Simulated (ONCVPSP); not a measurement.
# An ONCV potential for Ni, from input to tests

Task: generate the file, and judge it by its errors in other configurations, its logarithmic derivatives, its ghosts and its cutoff.

The numbers are computed with ONCVPSP 4.0.1 (LDA (Perdew-Wang 92), scalar-relativistic, spin-unpolarised reference atom).

### Step 1. Starting point

The settings as typed:

```json
{
 "element": "nickel (Ni, Z = 28)",
 "type": "optimised norm-conserving Vanderbilt (ONCV)",
 "frozen core": "[Ne]",
 "valence charge": "18",
 "reference configuration": "3s2 3p6 3d8 4s2",
 "partial waves": "3s+4s: rc 1.00 bohr, ncon 3, nbas 6, qcut 13.2 1/bohr, 2 projectors; 3p: rc 1.20 bohr, ncon 4, nbas 7, qcut 10.8 1/bohr, 2 projectors, debl 0.7 Ha; 3d: rc 1.35 bohr, ncon 3, nbas 7, qcut 12.1 1/bohr, 2 projectors, debl 1.1 Ha",
 "local potential": "polynomial inside 0.75 bohr (lpopt 5, dvloc0 -1 Ha)",
 "core correction": "polynomial model core, fcfact 0.56"
}
```

An earlier all-electron run gives the scale for the radii.

All-electron outer shells of the reference configuration (LDA (PZ), scalar-relativistic, ld1.x):

```tsv
shell	level (eV)	outermost node (bohr)	outermost maximum (bohr)
2p	-844.17	–	0.16
3s	-110.50	0.30	0.64
3p	-71.26	0.27	0.65
3d	-9.14	–	0.63
4s	-5.87	0.92	2.21
4p	-1.34	1.00	3.14
```

### Step 2. The generation run

Ni.dat

```
# ATOM AND REFERENCE CONFIGURATION
# atsym  z   nc   nv     iexc    psfile
  Ni 28.00    3    4  -001012      upf
#
#   n    l    f
    1    0    2.00
    2    0    2.00
    2    1    6.00
    3    0    2.00
    3    1    6.00
    3    2    8.00
    4    0    2.00
#
# PSEUDOPOTENTIAL AND OPTIMIZATION
# lmax
    2
#
#   l,   rc,      ep,       ncon, nbas, qcut
    0    1.00    0.00    3    6   13.20
    1    1.20    0.00    4    7   10.80
    2    1.35    0.00    3    7   12.10
#
# LOCAL POTENTIAL
# lloc, lpopt,  rc(5),   dvloc0
    4    5    0.75   -1.00
#
# VANDERBILT-KLEINMAN-BYLANDER PROJECTORs
# l, nproj, debl
    0    2    1.80
    1    2    0.70
    2    2    1.10
#
# MODEL CORE CHARGE
# icmod, fcfact, rcfact
    1    0.56    0.00
#
# LOG DERIVATIVE ANALYSIS
# epsh1, epsh2, depsh
   -6.00    5.00    0.04
#
# OUTPUT GRID
# rlmax, drl
    6.00    0.01
#
# TEST CONFIGURATIONS
# ncnf
    4
# nvcnf
#   n    l    f
    4
    3    0    2.00
    3    1    6.00
    3    2    8.00
    4    0    1.00
#
    4
    3    0    2.00
    3    1    6.00
    3    2    8.00
    4    0    0.00
#
    4
    3    0    2.00
    3    1    6.00
    3    2    7.00
    4    0    0.00
#
    4
    3    0    1.00
    3    1    6.00
    3    2    8.00
    4    0    2.00
#
```

Launch:

```sh
$ oncvpsp.x < Ni.dat > Ni.out
```

Output in Ni.out (without the consistency checks and plot data):

```text
ONCVPSP  (Optimized Norm-Conservinng Vanderbilt PSeudopotential)
scalar-relativistic version 4.0.1

#   n    l    f        energy (Ha)
    1    0    2.00    -3.0116500E+02
    2    0    2.00    -3.6008068E+01
    2    1    6.00    -3.1022103E+01
    3    0    2.00    -4.0608346E+00
    3    1    6.00    -2.6187495E+00
    3    2    8.00    -3.3590010E-01
    4    0    2.00    -2.1533508E-01

Reference configufation results
  iterations    33
  all-electron total energy (Ha)   -1.51806003D+03

Begin loop to  construct optimized pseudo wave functions
and semi-local pseudopoentials for all angular momenta

Calculating optimized projector #   1

 for l=   0

    Fraction of norm inside rc  0.835970
    Optimizing pswf for qcut=  13.21 a_B^-1,  ecut=  87.23 Ha
    Residual kinetic energy error=  2.07D-06 Ha

    Energy error per electron        Cutoff
         Ha          eV             Ha
         0.01000     0.27211       48.74
         0.00100     0.02721       61.62
         0.00010     0.00272       72.00
         0.00001     0.00027       80.55

Calculating optimized projector #   2

 for l=   0

    Fraction of norm inside rc  0.028089
    Optimizing pswf for qcut=  13.21 a_B^-1,  ecut=  87.23 Ha
    Residual kinetic energy error=  1.83D-07 Ha

    Energy error per electron        Cutoff
         Ha          eV             Ha
         0.01000     0.27211       32.69
         0.00100     0.02721       50.00
         0.00010     0.00272       63.03
         0.00001     0.00027       73.29

WARNING wellstate: negative energy specified for n= 4 l=  1
WARNING scattering state with energy  0.25000000
WARNING will be used for the first projector

   Wellstate for l =  1  n =  4
     eigenvalue =   0.2500
     asymptotic potential =   0.7500
     half-point radius =  3.0699

Calculating optimized projector #   1

 for l=   1

    Fraction of norm inside rc  0.900452
    Optimizing pswf for qcut=  10.80 a_B^-1,  ecut=  58.31 Ha
    Residual kinetic energy error=  2.13D-06 Ha

    Energy error per electron        Cutoff
         Ha          eV             Ha
         0.01000     0.27211       32.81
         0.00100     0.02721       41.51
         0.00010     0.00272       48.43
         0.00001     0.00027       54.24

Calculating optimized projector #   2

 for l=   1

    Fraction of norm inside rc  0.049643
    Optimizing pswf for qcut=  10.80 a_B^-1,  ecut=  58.31 Ha
    Residual kinetic energy error=  3.23D-07 Ha

    Energy error per electron        Cutoff
         Ha          eV             Ha
         0.01000     0.27211       24.71
         0.00100     0.02721       34.73
         0.00010     0.00272       43.22
         0.00001     0.00027       50.02

   Wellstate for l =  2  n =  4
     eigenvalue =   0.7641
     asymptotic potential =   1.2641
     half-point radius =  3.4001

Calculating optimized projector #   1

 for l=   2

    Fraction of norm inside rc  0.783775
    Optimizing pswf for qcut=  12.09 a_B^-1,  ecut=  73.05 Ha
    Residual kinetic energy error=  1.18D-06 Ha

    Energy error per electron        Cutoff
         Ha          eV             Ha
         0.01000     0.27211       46.75
         0.00100     0.02721       55.40
         0.00010     0.00272       62.04
         0.00001     0.00027       67.59

Calculating optimized projector #   2

 for l=   2

    Fraction of norm inside rc  0.095659
    Optimizing pswf for qcut=  12.09 a_B^-1,  ecut=  73.05 Ha
    Residual kinetic energy error=  6.35D-07 Ha

    Energy error per electron        Cutoff
         Ha          eV             Ha
         0.01000     0.27211       42.58
         0.00100     0.02721       52.68
         0.00010     0.00272       60.71
         0.00001     0.00027       66.77

Construct Vanderbilt / Kleinmman-Bylander projectors

B matrix Hermiticity error, ll=   0
   1   2    4.4158E-04

  Orthonormal projector coefficients  2.6716E+01  2.9985E+00

B matrix Hermiticity error, ll=   1
   1   2    3.4996E-04

  Orthonormal projector coefficients  9.2792E+00  1.3616E+00

B matrix Hermiticity error, ll=   2
   1   2    1.2653E-04

  Orthonormal projector coefficients -5.2829E+00 -3.3515E+00

Model core correction analysis
  based on d2Exc/dn_idn_j

d2excae - all-electron derivatives

   -4.121338D-02   -3.853461D-02   -2.853482D-02   -1.664506D-03
   -3.853472D-02   -3.690325D-02   -2.759606D-02   -1.637685D-03
   -2.853513D-02   -2.759626D-02   -2.314247D-02   -1.444944D-03
   -1.664537D-03   -1.637712D-03   -1.444964D-03   -1.891681D-04

d2excps - pseudofunction derivatives with no core correction

   -4.437779D-02   -4.212237D-02   -3.174683D-02   -1.937365D-03
   -4.212247D-02   -4.023474D-02   -3.049558D-02   -1.927279D-03
   -3.174714D-02   -3.049579D-02   -2.522147D-02   -1.510323D-03
   -1.937413D-03   -1.927322D-03   -1.510344D-03   -2.080859D-04

rms 2nd derivative error    2.357867E-03

Polynomial model core charge

d2excps - pseudofunction derivatives with core correction

   -4.031317D-02   -3.814562D-02   -3.018667D-02   -1.673260D-03
   -3.814571D-02   -3.630661D-02   -2.896256D-02   -1.668350D-03
   -3.018689D-02   -2.896269D-02   -2.452242D-02   -1.412914D-03
   -1.673289D-03   -1.668375D-03   -1.412934D-03   -1.907141D-04

rms 2nd derivative error    8.863096E-04

Pseudoatom total energy -167.115455

Diagnostic tests using Vanderbilt-Kleinman-Bylander pseudopotentials
  1 or more projectors used as specified by nproj input data

   l    rcore       rmatch      e in        delta e   norm test  slope test

   0   1.0021223   1.0325489  -4.0608346  -0.0000222   1.0002129   1.0002262
   0   1.0021223   1.0325489  -0.2153351   0.0000108   1.0001102   1.0000888

   1   1.2063078   1.2429339  -2.6187495   0.0000045   1.0001813   1.0001951
   1   1.2063078   1.2429339   0.2500000   0.0000522   1.0003608   1.0003608

   2   1.3515116   1.3925464  -0.3359001  -0.0000156   1.0001152   1.0001107
   2   1.3515116   1.3925464   0.7640999  -0.0000011   1.0002693   1.0002693

 Testing for bound ghosts
   n   l    E NL Schr. Eq   E Basis Diag.   E Cutoff

   1   0       -4.060857       -4.060768    126.70
   2   0       -0.215324        0.215766    126.70

   2   1       -2.618745       -2.618713    153.59

   3   2       -0.335916       -0.332794    141.43

 Testing for highly-localized positive-energy ghosts
       l    <radius>/rc     E Basis Diag.   E Cutoff

       0        0.910412       24.532633    126.70  WARNING - GHOST(+)

Test configuration 0

   n   l     f        eae           eps        diff
   1   0  2.0000 -301.16499621
   2   0  2.0000  -36.00806778
   2   1  6.0000  -31.02210308
   3   0  2.0000   -4.06083458   -4.06085674   -2.22D-05
   3   1  6.0000   -2.61874951   -2.61874501    4.50D-06
   3   2  8.0000   -0.33590010   -0.33591575   -1.56D-05
   4   0  2.0000   -0.21533508   -0.21532429    1.08D-05

    Total energies and differences
      AE_ref= -1.51806003D+03  AE_tst= -1.51806003D+03  dif=  0.00D+00
      PS_ref= -1.67115455D+02  PS_tst= -1.67115455D+02  dif=  8.53D-14
      PSP excitation error= -8.53D-14

Test configuration 1

   n   l     f        eae           eps        diff
   1   0  2.0000 -301.50453291
   2   0  2.0000  -36.34041251
   2   1  6.0000  -31.35507187
   3   0  2.0000   -4.39856387   -4.39849966    6.42D-05
   3   1  6.0000   -2.95686622   -2.95672243    1.44D-04
   3   2  8.0000   -0.67117590   -0.67154683   -3.71D-04
   4   0  1.0000   -0.49632983   -0.49620130    1.29D-04

    Total energies and differences
      AE_ref= -1.51806003D+03  AE_tst= -1.51770746D+03  dif=  3.53D-01
      PS_ref= -1.67115455D+02  PS_tst= -1.66762904D+02  dif=  3.53D-01
      PSP excitation error=  2.59D-05

Test configuration 2

   n   l     f        eae           eps        diff
   1   0  2.0000 -301.89807023
   2   0  2.0000  -36.72270517
   2   1  6.0000  -31.73833666
   3   0  2.0000   -4.78763583   -4.78756694    6.89D-05
   3   1  6.0000   -3.34620687   -3.34597425    2.33D-04
   3   2  8.0000   -1.05508246   -1.05602614   -9.44D-04

    Total energies and differences
      AE_ref= -1.51806003D+03  AE_tst= -1.51705871D+03  dif=  1.00D+00
      PS_ref= -1.67115455D+02  PS_tst= -1.66114346D+02  dif=  1.00D+00
      PSP excitation error=  2.10D-04

Test configuration 3

   n   l     f        eae           eps        diff
   1   0  2.0000 -302.64992471
   2   0  2.0000  -37.49529491
   2   1  6.0000  -32.50886414
   3   0  2.0000   -5.51529643   -5.51544499   -1.49D-04
   3   1  6.0000   -4.06588002   -4.06609166   -2.12D-04
   3   2  7.0000   -1.74158158   -1.73932876    2.25D-03

    Total energies and differences
      AE_ref= -1.51806003D+03  AE_tst= -1.51566947D+03  dif=  2.39D+00
      PS_ref= -1.67115455D+02  PS_tst= -1.64725214D+02  dif=  2.39D+00
      PSP excitation error=  3.26D-04

Test configuration 4

   n   l     f        eae           eps        diff
   1   0  2.0000 -301.96663668
   2   0  2.0000  -36.70952542
   2   1  6.0000  -31.73233085
   3   0  1.0000   -4.70064207   -4.70910705   -8.46D-03
   3   1  6.0000   -3.25078333   -3.25831115   -7.53D-03
   3   2  8.0000   -0.92927275   -0.93003499   -7.62D-04
   4   0  2.0000   -0.56510305   -0.56521285   -1.10D-04

    Total energies and differences
      AE_ref= -1.51806003D+03  AE_tst= -1.51369184D+03  dif=  4.37D+00
      PS_ref= -1.67115455D+02  PS_tst= -1.62742297D+02  dif=  4.37D+00
      PSP excitation error= -4.97D-03
```

Wall time 2.4 s (1 thread, shared host).

The projector energies used in the p channel were -2.619, 0.250 Ha; the program set a typed value aside.

All-electron and pseudo partial waves u(r) = r·R(r), from the program's wave files:

| r (bohr) | 3s AE | 3s PS |
| --- | --- | --- |
| 0.068 | 0.0302 | 0.0760 |
| 0.135 | -0.6167 | 0.1741 |
| 0.202 | -0.6251 | 0.3097 |
| 0.270 | -0.2261 | 0.4861 |
| 0.338 | 0.2781 | 0.6877 |
| 0.405 | 0.7117 | 0.8870 |
| 0.473 | 1.0263 | 1.0631 |
| 0.540 | 1.2095 | 1.1893 |
| 0.608 | 1.2887 | 1.2579 |
| 0.675 | 1.2881 | 1.2662 |
| 0.742 | 1.2353 | 1.2247 |
| 0.810 | 1.1488 | 1.1455 |
| 0.878 | 1.0451 | 1.0445 |
| 0.945 | 0.9366 | 0.9364 |
| 1.013 | 0.8274 | 0.8273 |
| 1.080 | 0.7251 | 0.7249 |
| 1.148 | 0.6290 | 0.6289 |
| 1.215 | 0.5434 | 0.5433 |
| 1.283 | 0.4658 | 0.4657 |
| 1.350 | 0.3985 | 0.3984 |
| 1.418 | 0.3388 | 0.3387 |
| 1.485 | 0.2878 | 0.2878 |
| 1.553 | 0.2432 | 0.2432 |
| 1.620 | 0.2057 | 0.2056 |
| 1.688 | 0.1730 | 0.1730 |
| 1.755 | 0.1457 | 0.1457 |

Densities times 4π (e/bohr³); a dash where the program caps the true core:

| r (bohr) | pseudo valence | true core | model core |
| --- | --- | --- | --- |
| 0.068 | 4.58 | – | 635.5 |
| 0.202 | 21.06 | – | 434.1 |
| 0.338 | 46.54 | 109.4 | 106.5 |
| 0.473 | 61.62 | 11.34 | 11.34 |
| 0.608 | 55.68 | 1.085 | 1.085 |
| 0.742 | 37.9 | 0.103 | 0.103 |
| 0.878 | 21.39 | 0.009479 | 0.009479 |
| 1.013 | 11.36 | 0.000896 | 0.000896 |
| 1.148 | 6.171 | 8.563e-05 | 8.563e-05 |
| 1.283 | 3.562 | 8.298e-06 | 8.298e-06 |
| 1.418 | 2.18 | 7.975e-07 | 7.975e-07 |
| 1.553 | 1.41 | 1e-07 | 1e-07 |
| 1.688 | 0.9628 | 0 | 0 |

### Step 3. The configuration tests of the same run

The tests as a table, with energies relative to 3s2 3p6 3d8 4s2.

| valence configuration | charge | ΔE all-electron (eV) | error AE − PS (meV) |
| --- | --- | --- | --- |
| 3s2 3p6 3d8 4s1 | +1 | 9.594 | +0.7 |
| 3s2 3p6 3d8 4s0 | +2 | 27.247 | +5.7 |
| 3s2 3p6 3d7 4s0 | +3 | 65.051 | +8.9 |
| 3s1 3p6 3d8 4s2 | +1 | 118.864 | -135 |

### Step 4. Does it scatter like the atom?

Taken from the files of the generation run. The phase is arctan(r·R′/R) of the radial function R, unwrapped, with energies in Ha. A pole is an energy at which the radial function vanishes at the test radius. The pseudo phase is shifted by a multiple of π to meet the all-electron one at the reference energy. Levels narrower than the energy grid can be missing from the poles. The last column is the largest difference on the grid between −0.5 and +0.5 Ha.

```tsv
channel	radius (bohr)	reference (Ha)	poles AE	poles PS	window around the reference with phases within 0.05 rad (Ha)	largest difference near zero (rad)
s	1.01	-0.22	-1.73	-1.73	the whole range	0.000
p	1.22	-2.62	-1.66	-1.66	the whole range	0.000
d	1.37	-0.34	0.40	0.40	the whole range	0.000
```

Phases (rad) along the scan:

| E (Ha) | s AE | s PS | p AE | p PS |
| --- | --- | --- | --- | --- |
| -5.96 | -0.114 | -0.114 | 1.132 | 1.132 |
| -5.40 | -0.601 | -0.601 | 1.058 | 1.058 |
| -4.84 | -0.958 | -0.958 | 0.935 | 0.935 |
| -4.28 | -1.180 | -1.180 | 0.687 | 0.687 |
| -3.72 | -1.321 | -1.321 | 0.092 | 0.092 |
| -3.16 | -1.418 | -1.418 | -0.808 | -0.808 |
| -2.60 | -1.489 | -1.489 | -1.278 | -1.278 |
| -2.04 | -1.544 | -1.544 | -1.486 | -1.486 |
| -1.48 | -1.590 | -1.590 | -1.605 | -1.605 |
| -0.92 | -1.630 | -1.630 | -1.689 | -1.689 |
| -0.36 | -1.666 | -1.666 | -1.760 | -1.760 |
| 0.20 | -1.701 | -1.701 | -1.829 | -1.829 |
| 0.76 | -1.735 | -1.735 | -1.906 | -1.906 |
| 1.32 | -1.770 | -1.770 | -2.001 | -2.001 |
| 1.88 | -1.807 | -1.807 | -2.130 | -2.130 |
| 2.44 | -1.849 | -1.849 | -2.322 | -2.322 |
| 3.00 | -1.896 | -1.897 | -2.627 | -2.628 |
| 3.56 | -1.953 | -1.953 | -3.080 | -3.081 |
| 4.12 | -2.023 | -2.024 | -3.567 | -3.569 |
| 4.68 | -2.114 | -2.115 | -3.924 | -3.925 |

### Step 5. Convergence and ghost test

Read off the output, the cutoffs (Ha) at which the residual kinetic energy of the hardest occupied pseudo-wave falls to 1 and 0.1 mHa per electron: 62 Ha and 72 Ha.

The program's own ghost test: no bound ghost flagged; GHOST(+) flagged for s at 667.6 eV.

Cutoff (Ha) at which the first wave of each channel reaches a given error (Ha per electron):

| error | s | p | d |
| --- | --- | --- | --- |
| 1.0e-02 | 48.7 | 32.8 | 46.7 |
| 3.2e-03 | 55.6 | 37.1 | 51.3 |
| 1.0e-03 | 61.6 | 41.5 | 55.4 |
| 3.2e-04 | 67.1 | 45.2 | 58.9 |
| 1.0e-04 | 72.0 | 48.4 | 62.0 |
| 3.2e-05 | 76.3 | 51.4 | 64.9 |
| 1.0e-05 | 80.5 | 54.2 | 67.6 |

### Step 6. What came out

```
                                                quantity                          value
  cutoffs for 1 and 0.1 mHa per electron, occupied waves                62 Ha and 72 Ha
                                            bound ghosts                     none found
                                          GHOST(+) flags                    s at 668 eV
                            largest test error (AE − PS)  -135 meV, for 3s1 3p6 3d8 4s2
largest phase difference near zero energy, channels read                      0.000 rad
 rms error of d²Exc/dn², without and with the model core              2.36 and 0.89 mHa
                 projector energies reset by the program            p: -2.619, 0.250 Ha
```

**Reading.** The worst unpolarised test, 3s1 3p6 3d8 4s2, is off by 135 meV on 118.9 eV; by total energies transferability rates as fair for so large an energy. That test lies far up in energy; among those under 40 eV, nearer to bonding, the largest error is 5.7 meV. It counts as hard, with 62 Ha needed at the looser tolerance. It is free of bound ghosts as far as tested. Near zero energy the phases of the channels with partial waves agree within 0.001 rad. The program also flags highly localised states, GHOST(+) (s). All of this concerns the isolated atom, not yet a solid.
